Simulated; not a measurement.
# Ni: what the functional changes

Aim: hold the geometry of Ni and change the functional (LDA, PBEsol, r²SCAN), with LAPW and PAW, to see how pressure and electronic structure move. Some runs scale the volume too.

Program: an electronic-structure code. Level of theory: DFT, scalar-relativistic, functionals as named in each step. These are calculated values, not measurements.

### Step 1. Starting point

The structure is cubic, space group Fm-3m (No. 225). The conventional cell has a = 3.536 Å, b = 3.536 Å, c = 3.536 Å, α = 90.00°, β = 90.00°, γ = 90.00°. Ni (site symmetry m-3m) has 12 Ni at 2.50 Å as nearest neighbours.

Structure file:

```cif
data_structure
_symmetry_space_group_name_H-M 'Fm-3m'
_symmetry_Int_Tables_number 225
_cell_length_a 3.5359
_cell_length_b 3.5359
_cell_length_c 3.5359
_cell_angle_alpha 90.000
_cell_angle_beta 90.000
_cell_angle_gamma 90.000
_cell_volume 44.21
loop_
_atom_site_label
_atom_site_type_symbol
_atom_site_symmetry_multiplicity
_atom_site_Wyckoff_symbol
_atom_site_fract_x
_atom_site_fract_y
_atom_site_fract_z
_atom_site_occupancy
Ni1 Ni 4 a 0.00000 0.00000 0.00000 1
```

The file gives the conventional cell by its symmetry; the runs use the cell typed in the input.

### Step 2. LDA, LAPW

Contents of input.yaml:

```yaml
crystal:
  lattice:
    - [0.0, 1.76795, 1.76795]
    - [1.76795, 0.0, 1.76795]
    - [1.76795, 1.76795, 0.0]
  atoms:
    - { symbol: Ni, position: [0.0, 0.0, 0.0], spin: 1.5 }
magnetization:
  spin_polarized: true
kpoints:
  mp_grid: { grid: [18, 18, 18] }
  band_path:
    path:
      - [0.0, 0.0, 0.0]
      - [0.5, 0.0, 0.5]
      - [0.625, 0.25, 0.625]
      - [0.375, 0.375, 0.75]
      - [0.0, 0.0, 0.0]
      - [0.5, 0.5, 0.5]
      - [0.5, 0.25, 0.75]
      - [0.5, 0.0, 0.5]
    npoints: 5
scf:
  occupations: { method: fermi_dirac, width: 0.05 }
hamiltonian:
  xc: lda
  pseudopotentials: { kind: all_electron, lapw: { basis_error: 0.00025 } }
output:
  forces: true
  stress: true
  eigenvalues: true
```

The program printed (excerpt; [...] marks lines left out):

```text
LAPW: plane waves up to 9.655 Å⁻¹, error target 2.5e-4 eV per atom; small_component_spin mean_spin; Ni in spheres of 1.250 Å, 18 of its electrons in bands, Dirac shells []
[...]
Pseudopotentials: kind: all_electron
Pseudopotential: Ni, LAPW, valence charge 18, Koelling and Harmon's equation, gaussian nucleus
Functional definition: SPW92
[...]
Crystal: 1 atoms, lattice volume = 11.052 Å³
Basis set: ecut = 355.1272096182227 eV, 169 PW (Γ), exchange–correlation at level 2
Bands: 14, of which v1, the nominal top of the filled ones, is band 9 counted from 1 (8 counted from 0)
Symmetry: 48 space group operations
Space group: Fm-3m (ITA 225), of the structure as read, at distance tolerance 2.2e-5 Å
Magnetic group: BNS 225.116 (UNI 1618), of the structure as read, at distance tolerance 2.2e-5 Å
k-points: 195 of 5832
[...]
Starting moments: Σ|m| = 1.5 μB on 1 of 1 site
[...]
SCF iter   1: F=—  HF=-41316.593839 eV  |F-HF|=—  |Δ(HF+E_count)|=         —  Δρ=4.13e-2 (↑4.00e-2 ↓4.13e-2)  dr2=2.26e-3  dr2_m=1.67e-1  M=0.676 μB ∫|m|=0.721 μB  β_m=0.30  ethr=1.26e-5  ⟨swp⟩=3.9  Hψ=44611  notcnv=0
[...]
the basis was enlarged: its passes take 1.2 MiB over the memory plan, 2 of 2 planned eigensolver slots
[...]
SCF iter   8: F=-41316.559126 eV  HF=-41316.559126 eV  |F-HF|=1.02e-10  |Δ(HF+E_count)|=   1.74e-9  Δρ=3.62e-7 (↑2.50e-7 ↓3.62e-7)  dr2=6.49e-13  dr2_m=9.43e-12  M=0.614 μB ∫|m|=0.681 μB  ethr=1.00e-12  ⟨swp⟩=3.0  Hψ=15905  notcnv=0
[...]
NSCF: frozen V_eff on 36 k-points
SCF converged after 8 iterations
Magnetization: 0.6136 μB (9.3068 up, 8.6932 down)
Absolute magnetization: 0.6806 μB (∫|ρ↑−ρ↓|)
Spin contamination: 0.0045 ħ² per cell (⟨S²⟩ above its minimum at these occupations)
Per-site moments (μB) at R_I (Å): [(0.6323954869508928, 1.2501294151703668)]
Free energy (F): -41316.559126 eV
[...]
E sigma→0 (E₀):  -41316.551822 eV
Entropy (-TS):   -0.014607 eV (-14.607 meV/atom)
Fermi energy:    17.478891 eV
[...]
--- Forces (eV/Å), atoms counted from 1 ---
  atom   1  Ni     0.00000000     0.00000000    -0.00000000
[...]
--- Stress (GPa, compression-positive) ---
      -19.631703       0.000000       0.000000
        0.000000     -19.631703      -0.000000
        0.000000      -0.000000     -19.631703
  P = ⅓ Tr σ = -19.6317 GPa (-196.317 kbar)
--- Band table (eV; the first three rows and the last of 390) ---
  k-point 0 ↑: bands = ["-85.2710", "-45.9584", "-45.9584", "-45.9584", "8.4825", "15.1208", "15.1208", "15.1208", "16.2609", "16.2609", "40.9057", "44.5742", "44.5742", "44.5742"]
[...]
```

Wall time 13 s (1 thread, shared host).

This run gives: pressure -19.63 GPa; no gap; spin moments Ni 0.63 μB.

### Step 3. LDA, PAW

Edit input.yaml of step 2 so:

```diff
@@ -26,3 +26,3 @@
   xc: lda
-  pseudopotentials: { kind: all_electron, lapw: { basis_error: 0.00025 } }
+  pseudopotentials: { kind: paw }
 output:
@@ -31 +31,2 @@
   eigenvalues: true
+  efg: { contact_densities: true }
```

The program printed (excerpt; [...] marks lines left out):

```text
[...]
Pseudopotentials: kind: paw
Pseudopotential: Ni, paw, valence charge 18, recommended cutoff 420 eV (normal)
[... 1 set-up line as earlier in the session ...]
[...]
Crystal: 1 atoms, lattice volume = 11.052 Å³
Basis set: ecut = 420 eV, 181 PW (Γ)
Bands: 14, of which v1, the nominal top of the filled ones, is band 9 counted from 1 (8 counted from 0)
[... 2 set-up lines as earlier in the session ...]
Magnetic group: BNS 225.116 (UNI 1618), of the structure as read, at distance tolerance 2.2e-5 Å
k-points: 195 of 5832
[...]
Starting moments: Σ|m| = 1.5 μB on 1 of 1 site
[...]
SCF iter   1: F=—  HF=-5772.738690 eV  |F-HF|=—  |Δ(HF+E_count)|=         —  Δρ=1.21e-1 (↑1.21e-1 ↓3.26e-2)  dr2=9.66e-1  dr2_m=4.16e-1  M=0.891 μB ∫|m|=0.943 μB  β_m=0.30  ethr=3.10e-3  ⟨swp⟩=5.7  Hψ=28626  notcnv=0
[...]
Free energy (F): -5773.317990 eV
[...]
E sigma→0 (E₀):  -5773.310660 eV
Entropy (-TS):   -0.014660 eV (-14.660 meV/atom)
Fermi energy:    17.352959 eV
[...]
--- Forces (eV/Å), atoms counted from 1 ---
  atom   1  Ni    -0.00000000     0.00000000     0.00000000
[...]
--- Stress (GPa, compression-positive) ---
      -19.554329       0.000000       0.000000
       -0.000000     -19.554329      -0.000000
       -0.000000       0.000000     -19.554329
  P = ⅓ Tr σ = -19.5543 GPa (-195.543 kbar)
--- PAW observables at the nuclei: V_zz in 10²¹ V/m², potentials from the cell's mean, atoms counted from 1 ---
  atom   1  Ni V_zz =    -0.000000   η = 0.0000   by run symmetry: forbidden
            electrostatic potential = -3575.105002 V   contact ρ = 129699.305973 e/Å³   contact ρ_s (e/Å³): all electrons -1.259770, valence +0.638388
--- Band table (eV; the first three rows and the last of 390) ---
  k-point 0 ↑: bands = ["-85.4024", "-46.0885", "-46.0885", "-46.0885", "8.3505", "14.9949", "14.9949", "14.9949", "16.1338", "16.1338", "40.7979", "44.5172", "44.5172", "44.5172"]
[...]
```

It took 3.6 s on 1 thread, shared host.

Result: pressure -19.55 GPa; no gap; spin moments Ni 0.64 μB.

### Step 4. LDA, LAPW, volume × 1.04

Contents of input.yaml:

```yaml
crystal:
  lattice:
    - [0.0, 1.791215168, 1.791215168]
    - [1.791215168, 0.0, 1.791215168]
    - [1.791215168, 1.791215168, 0.0]
  atoms:
    - { symbol: Ni, position: [0.0, 0.0, 0.0], spin: 1.5 }
magnetization:
  spin_polarized: true
kpoints:
  mp_grid: { grid: [18, 18, 18] }
scf:
  occupations: { method: fermi_dirac, width: 0.05 }
hamiltonian:
  xc: lda
  pseudopotentials: { kind: all_electron, lapw: { basis_error: 0.00025 } }
output:
  forces: true
  stress: true
  eigenvalues: true
```

The program printed (excerpt; [...] marks lines left out):

```text
LAPW: plane waves up to 9.510 Å⁻¹, error target 2.5e-4 eV per atom; small_component_spin mean_spin; Ni in spheres of 1.267 Å, 18 of its electrons in bands, Dirac shells []
[...]
[... 3 set-up lines as earlier in the session ...]
[...]
Crystal: 1 atoms, lattice volume = 11.494 Å³
Basis set: ecut = 344.583406415708 eV, 169 PW (Γ), exchange–correlation at level 2
Bands: 14, of which v1, the nominal top of the filled ones, is band 9 counted from 1 (8 counted from 0)
[... 1 set-up line as earlier in the session ...]
Space group: Fm-3m (ITA 225), of the structure as read, at distance tolerance 2.3e-5 Å
Magnetic group: BNS 225.116 (UNI 1618), of the structure as read, at distance tolerance 2.3e-5 Å
k-points: 195 of 5832
[...]
Starting moments: Σ|m| = 1.5 μB on 1 of 1 site
[...]
SCF converged after 9 iterations
Magnetization: 0.6189 μB (9.3094 up, 8.6906 down)
Absolute magnetization: 0.6899 μB (∫|ρ↑−ρ↓|)
Spin contamination: 0.0050 ħ² per cell (⟨S²⟩ above its minimum at these occupations)
Per-site moments (μB) at R_I (Å): [(0.6384176067301492, 1.2665803729834808)]
Free energy (F): -41316.497155 eV
[...]
E sigma→0 (E₀):  -41316.489434 eV
Entropy (-TS):   -0.015443 eV (-15.443 meV/atom)
Fermi energy:    16.614247 eV
[...]
--- Forces (eV/Å), atoms counted from 1 ---
  atom   1  Ni    -0.00000000    -0.00000000     0.00000000
[...]
--- Stress (GPa, compression-positive) ---
      -25.041000       0.000000       0.000000
        0.000000     -25.041000       0.000000
        0.000000       0.000000     -25.041000
  P = ⅓ Tr σ = -25.0410 GPa (-250.410 kbar)
--- Band table (eV; the first three rows and the last of 390) ---
  k-point 0 ↑: bands = ["-86.0735", "-46.7768", "-46.7768", "-46.7768", "7.8857", "14.3489", "14.3489", "14.3489", "15.4268", "15.4268", "39.7221", "43.0791", "43.0791", "43.0791"]
[...]
```

It took 13 s on 1 thread, shared host.

Result: pressure -25.04 GPa; no gap; spin moments Ni 0.64 μB.

### Step 5. LDA, PAW, volume × 1.04

Edit input.yaml of step 4 so:

```diff
@@ -15,3 +15,3 @@
   xc: lda
-  pseudopotentials: { kind: all_electron, lapw: { basis_error: 0.00025 } }
+  pseudopotentials: { kind: paw }
 output:
@@ -20 +20,2 @@
   eigenvalues: true
+  efg: { contact_densities: true }
```

The program printed (excerpt; [...] marks lines left out):

```text
[...]
[... 3 set-up lines as earlier in the session ...]
[...]
Crystal: 1 atoms, lattice volume = 11.494 Å³
Basis set: ecut = 420 eV, 229 PW (Γ)
Bands: 14, of which v1, the nominal top of the filled ones, is band 9 counted from 1 (8 counted from 0)
[... 2 set-up lines as earlier in the session ...]
Magnetic group: BNS 225.116 (UNI 1618), of the structure as read, at distance tolerance 2.3e-5 Å
k-points: 195 of 5832
[...]
Starting moments: Σ|m| = 1.5 μB on 1 of 1 site
[...]
SCF iter   1: F=—  HF=-5772.674474 eV  |F-HF|=—  |Δ(HF+E_count)|=         —  Δρ=1.13e-1 (↑1.13e-1 ↓3.11e-2)  dr2=8.02e-1  dr2_m=4.07e-1  M=0.896 μB ∫|m|=0.951 μB  β_m=0.30  ethr=3.10e-3  ⟨swp⟩=5.7  Hψ=28631  notcnv=0
[...]
Free energy (F): -5773.256220 eV
[...]
E sigma→0 (E₀):  -5773.248470 eV
Entropy (-TS):   -0.015500 eV (-15.500 meV/atom)
Fermi energy:    16.491810 eV
[...]
--- Forces (eV/Å), atoms counted from 1 ---
  atom   1  Ni    -0.00000000     0.00000000    -0.00000000
[...]
--- Stress (GPa, compression-positive) ---
      -24.969192       0.000000       0.000000
        0.000000     -24.969192      -0.000000
        0.000000      -0.000000     -24.969192
  P = ⅓ Tr σ = -24.9692 GPa (-249.692 kbar)
--- PAW observables at the nuclei: V_zz in 10²¹ V/m², potentials from the cell's mean, atoms counted from 1 ---
  atom   1  Ni V_zz =    +0.000000   η = 0.0000   by run symmetry: forbidden
            electrostatic potential = -3574.264998 V   contact ρ = 129697.964397 e/Å³   contact ρ_s (e/Å³): all electrons -1.291113, valence +0.624507
--- Band table (eV; the first three rows and the last of 390) ---
  k-point 0 ↑: bands = ["-86.2015", "-46.9036", "-46.9036", "-46.9036", "7.7573", "14.2265", "14.2265", "14.2265", "15.3032", "15.3032", "39.6162", "43.0069", "43.0069", "43.0069"]
[...]
```

Run time: 5.8 s. Hardware: 1 thread, shared host.

Read from it: pressure -24.97 GPa; no gap; spin moments Ni 0.65 μB.

### Step 6. PBEsol, LAPW

Contents of input.yaml:

```yaml
crystal:
  lattice:
    - [0.0, 1.76795, 1.76795]
    - [1.76795, 0.0, 1.76795]
    - [1.76795, 1.76795, 0.0]
  atoms:
    - { symbol: Ni, position: [0.0, 0.0, 0.0], spin: 1.5 }
magnetization:
  spin_polarized: true
kpoints:
  mp_grid: { grid: [18, 18, 18] }
  band_path:
    path:
      - [0.0, 0.0, 0.0]
      - [0.5, 0.0, 0.5]
      - [0.625, 0.25, 0.625]
      - [0.375, 0.375, 0.75]
      - [0.0, 0.0, 0.0]
      - [0.5, 0.5, 0.5]
      - [0.5, 0.25, 0.75]
      - [0.5, 0.0, 0.5]
    npoints: 5
scf:
  occupations: { method: fermi_dirac, width: 0.05 }
hamiltonian:
  xc: pbesol
  pseudopotentials: { kind: all_electron, lapw: { basis_error: 0.00025 } }
output:
  forces: true
  stress: true
  eigenvalues: true
```

The program printed (excerpt; [...] marks lines left out):

```text
LAPW: plane waves up to 9.652 Å⁻¹, error target 2.5e-4 eV per atom; small_component_spin mean_spin; Ni in spheres of 1.250 Å, 18 of its electrons in bands, Dirac shells []
[...]
[... 2 set-up lines as earlier in the session ...]
Functional definition: PBEsol
[...]
Crystal: 1 atoms, lattice volume = 11.052 Å³
Basis set: ecut = 354.94137845967754 eV, 169 PW (Γ), exchange–correlation at level 2
Bands: 14, of which v1, the nominal top of the filled ones, is band 9 counted from 1 (8 counted from 0)
[... 2 set-up lines as earlier in the session ...]
Magnetic group: BNS 225.116 (UNI 1618), of the structure as read, at distance tolerance 2.2e-5 Å
k-points: 195 of 5832
[...]
Starting moments: Σ|m| = 1.5 μB on 1 of 1 site
[...]
NSCF: frozen V_eff on 36 k-points
SCF converged after 10 iterations
Magnetization: 0.6246 μB (9.3123 up, 8.6877 down)
Absolute magnetization: 0.7117 μB (∫|ρ↑−ρ↓|)
Spin contamination: 0.0064 ħ² per cell (⟨S²⟩ above its minimum at these occupations)
Per-site moments (μB) at R_I (Å): [(0.6479588907961276, 1.2501294151703741)]
Free energy (F): -41348.104433 eV
[...]
E sigma→0 (E₀):  -41348.097379 eV
Entropy (-TS):   -0.014108 eV (-14.108 meV/atom)
Fermi energy:    17.766307 eV
[...]
--- Forces (eV/Å), atoms counted from 1 ---
  atom   1  Ni    -0.00000000    -0.00000000    -0.00000000
[...]
--- Stress (GPa, compression-positive) ---
      -12.464371      -0.000000       0.000000
       -0.000000     -12.464371      -0.000000
        0.000000      -0.000000     -12.464371
  P = ⅓ Tr σ = -12.4644 GPa (-124.644 kbar)
--- Band table (eV; the first three rows and the last of 390) ---
  k-point 0 ↑: bands = ["-85.5633", "-45.9702", "-45.9702", "-45.9702", "8.7109", "15.3530", "15.3530", "15.3530", "16.5165", "16.5165", "41.0684", "44.8520", "44.8520", "44.8520"]
[...]
```

It took 15 s on 1 thread, shared host.

This run gives: pressure -12.46 GPa; no gap; spin moments Ni 0.65 μB.

### Step 7. PBEsol, PAW

Edit input.yaml of step 6 so:

```diff
@@ -26,3 +26,3 @@
   xc: pbesol
-  pseudopotentials: { kind: all_electron, lapw: { basis_error: 0.00025 } }
+  pseudopotentials: { kind: paw }
 output:
@@ -31 +31,2 @@
   eigenvalues: true
+  efg: { contact_densities: true }
```

The program printed (excerpt; [...] marks lines left out):

```text
[...]
[... 3 set-up lines as earlier in the session ...]
[...]
Crystal: 1 atoms, lattice volume = 11.052 Å³
Basis set: ecut = 420 eV, 181 PW (Γ), exchange–correlation on 36×36×36 points (8 copies of the dense FFT grid, shifted against one another)
Bands: 14, of which v1, the nominal top of the filled ones, is band 9 counted from 1 (8 counted from 0)
[... 2 set-up lines as earlier in the session ...]
Magnetic group: BNS 225.116 (UNI 1618), of the structure as read, at distance tolerance 2.2e-5 Å
k-points: 195 of 5832
[...]
Starting moments: Σ|m| = 1.5 μB on 1 of 1 site
[...]
Free energy (F): -5804.953803 eV
[...]
E sigma→0 (E₀):  -5804.946714 eV
Entropy (-TS):   -0.014180 eV (-14.180 meV/atom)
Fermi energy:    17.644275 eV
[...]
--- Forces (eV/Å), atoms counted from 1 ---
  atom   1  Ni    -0.00000000     0.00000000    -0.00000000
[...]
--- Stress (GPa, compression-positive) ---
      -12.460021       0.000000       0.000000
       -0.000000     -12.460021       0.000000
       -0.000000       0.000000     -12.460021
  P = ⅓ Tr σ = -12.4600 GPa (-124.600 kbar)
--- PAW observables at the nuclei: V_zz in 10²¹ V/m², potentials from the cell's mean, atoms counted from 1 ---
  atom   1  Ni V_zz =    +0.000000   η = 0.0000   by run symmetry: forbidden
            electrostatic potential = -3575.225928 V   contact ρ = 130129.472552 e/Å³   contact ρ_s (e/Å³): all electrons -1.439197, valence +0.544585
--- Band table (eV; the first three rows and the last of 390) ---
  k-point 0 ↑: bands = ["-85.6844", "-46.0917", "-46.0917", "-46.0917", "8.5821", "15.2320", "15.2320", "15.2320", "16.3919", "16.3919", "40.9610", "44.8041", "44.8041", "44.8041"]
[...]
```

Run time: 3.5 s. Hardware: 1 thread, shared host.

This run gives: pressure -12.46 GPa; no gap; spin moments Ni 0.66 μB.

### Step 8. PBEsol, LAPW, volume × 0.96

Contents of input.yaml:

```yaml
crystal:
  lattice:
    - [0.0, 1.7440558547, 1.7440558547]
    - [1.7440558547, 0.0, 1.7440558547]
    - [1.7440558547, 1.7440558547, 0.0]
  atoms:
    - { symbol: Ni, position: [0.0, 0.0, 0.0], spin: 1.5 }
magnetization:
  spin_polarized: true
kpoints:
  mp_grid: { grid: [18, 18, 18] }
scf:
  occupations: { method: fermi_dirac, width: 0.05 }
hamiltonian:
  xc: pbesol
  pseudopotentials: { kind: all_electron, lapw: { basis_error: 0.00025 } }
output:
  forces: true
  stress: true
  eigenvalues: true
```

The program printed (excerpt; [...] marks lines left out):

```text
LAPW: plane waves up to 9.805 Å⁻¹, error target 2.5e-4 eV per atom; small_component_spin mean_spin; Ni in spheres of 1.233 Å, 18 of its electrons in bands, Dirac shells []
[...]
[... 3 set-up lines as earlier in the session ...]
[...]
Crystal: 1 atoms, lattice volume = 10.610 Å³
Basis set: ecut = 366.2912803334273 eV, 169 PW (Γ), exchange–correlation at level 2
Bands: 14, of which v1, the nominal top of the filled ones, is band 9 counted from 1 (8 counted from 0)
[... 2 set-up lines as earlier in the session ...]
Magnetic group: BNS 225.116 (UNI 1618), of the structure as read, at distance tolerance 2.2e-5 Å
k-points: 195 of 5832
[...]
Starting moments: Σ|m| = 1.5 μB on 1 of 1 site
[...]
SCF converged after 10 iterations
Magnetization: 0.6185 μB (9.3093 up, 8.6907 down)
Absolute magnetization: 0.7003 μB (∫|ρ↑−ρ↓|)
Spin contamination: 0.0058 ħ² per cell (⟨S²⟩ above its minimum at these occupations)
Per-site moments (μB) at R_I (Å): [(0.6409092072928022, 1.233233703249847)]
Free energy (F): -41348.128729 eV
[...]
E sigma→0 (E₀):  -41348.122086 eV
Entropy (-TS):   -0.013287 eV (-13.287 meV/atom)
Fermi energy:    18.703994 eV
[...]
--- Forces (eV/Å), atoms counted from 1 ---
  atom   1  Ni    -0.00000000    -0.00000000     0.00000000
[...]
--- Stress (GPa, compression-positive) ---
       -4.823036       0.000000       0.000000
        0.000000      -4.823036       0.000000
        0.000000       0.000000      -4.823036
  P = ⅓ Tr σ = -4.8230 GPa (-48.230 kbar)
--- Band table (eV; the first three rows and the last of 390) ---
  k-point 0 ↑: bands = ["-84.6922", "-45.0803", "-45.0803", "-45.0803", "9.3614", "16.1903", "16.1903", "16.1903", "17.4210", "17.4210", "42.3369", "46.4429", "46.4429", "46.4429"]
[...]
```

Wall time 15 s (1 thread, shared host).

Read from it: pressure -4.82 GPa; no gap; spin moments Ni 0.64 μB.

### Step 9. PBEsol, PAW, volume × 0.96

Edit input.yaml of step 8 so:

```diff
@@ -15,3 +15,3 @@
   xc: pbesol
-  pseudopotentials: { kind: all_electron, lapw: { basis_error: 0.00025 } }
+  pseudopotentials: { kind: paw }
 output:
@@ -20 +20,2 @@
   eigenvalues: true
+  efg: { contact_densities: true }
```

The program printed (excerpt; [...] marks lines left out):

```text
[...]
[... 3 set-up lines as earlier in the session ...]
[...]
Crystal: 1 atoms, lattice volume = 10.610 Å³
Basis set: ecut = 420 eV, 181 PW (Γ), exchange–correlation on 36×36×36 points (8 copies of the dense FFT grid, shifted against one another)
Bands: 14, of which v1, the nominal top of the filled ones, is band 9 counted from 1 (8 counted from 0)
[... 2 set-up lines as earlier in the session ...]
Magnetic group: BNS 225.116 (UNI 1618), of the structure as read, at distance tolerance 2.2e-5 Å
k-points: 195 of 5832
[...]
Starting moments: Σ|m| = 1.5 μB on 1 of 1 site
[...]
Free energy (F): -5804.978081 eV
[...]
E sigma→0 (E₀):  -5804.971404 eV
Entropy (-TS):   -0.013356 eV (-13.356 meV/atom)
Fermi energy:    18.578632 eV
[...]
--- Forces (eV/Å), atoms counted from 1 ---
  atom   1  Ni    -0.00000000    -0.00000000     0.00000000
[...]
--- Stress (GPa, compression-positive) ---
       -4.809858      -0.000000      -0.000000
        0.000000      -4.809858      -0.000000
        0.000000      -0.000000      -4.809858
  P = ⅓ Tr σ = -4.8099 GPa (-48.099 kbar)
--- PAW observables at the nuclei: V_zz in 10²¹ V/m², potentials from the cell's mean, atoms counted from 1 ---
  atom   1  Ni V_zz =    +0.000000   η = 0.0000   by run symmetry: forbidden
            electrostatic potential = -3576.138239 V   contact ρ = 130130.934091 e/Å³   contact ρ_s (e/Å³): all electrons -1.403196, valence +0.558294
--- Band table (eV; the first three rows and the last of 390) ---
  k-point 0 ↑: bands = ["-84.8165", "-45.2050", "-45.2050", "-45.2050", "9.2290", "16.0656", "16.0656", "16.0656", "17.2931", "17.2931", "42.2265", "46.3843", "46.3843", "46.3843"]
[...]
```

Run time: 3 s. Hardware: 1 thread, shared host.

Read from it: pressure -4.81 GPa; no gap; spin moments Ni 0.65 μB.

(Part 1 of 2 ends here.)
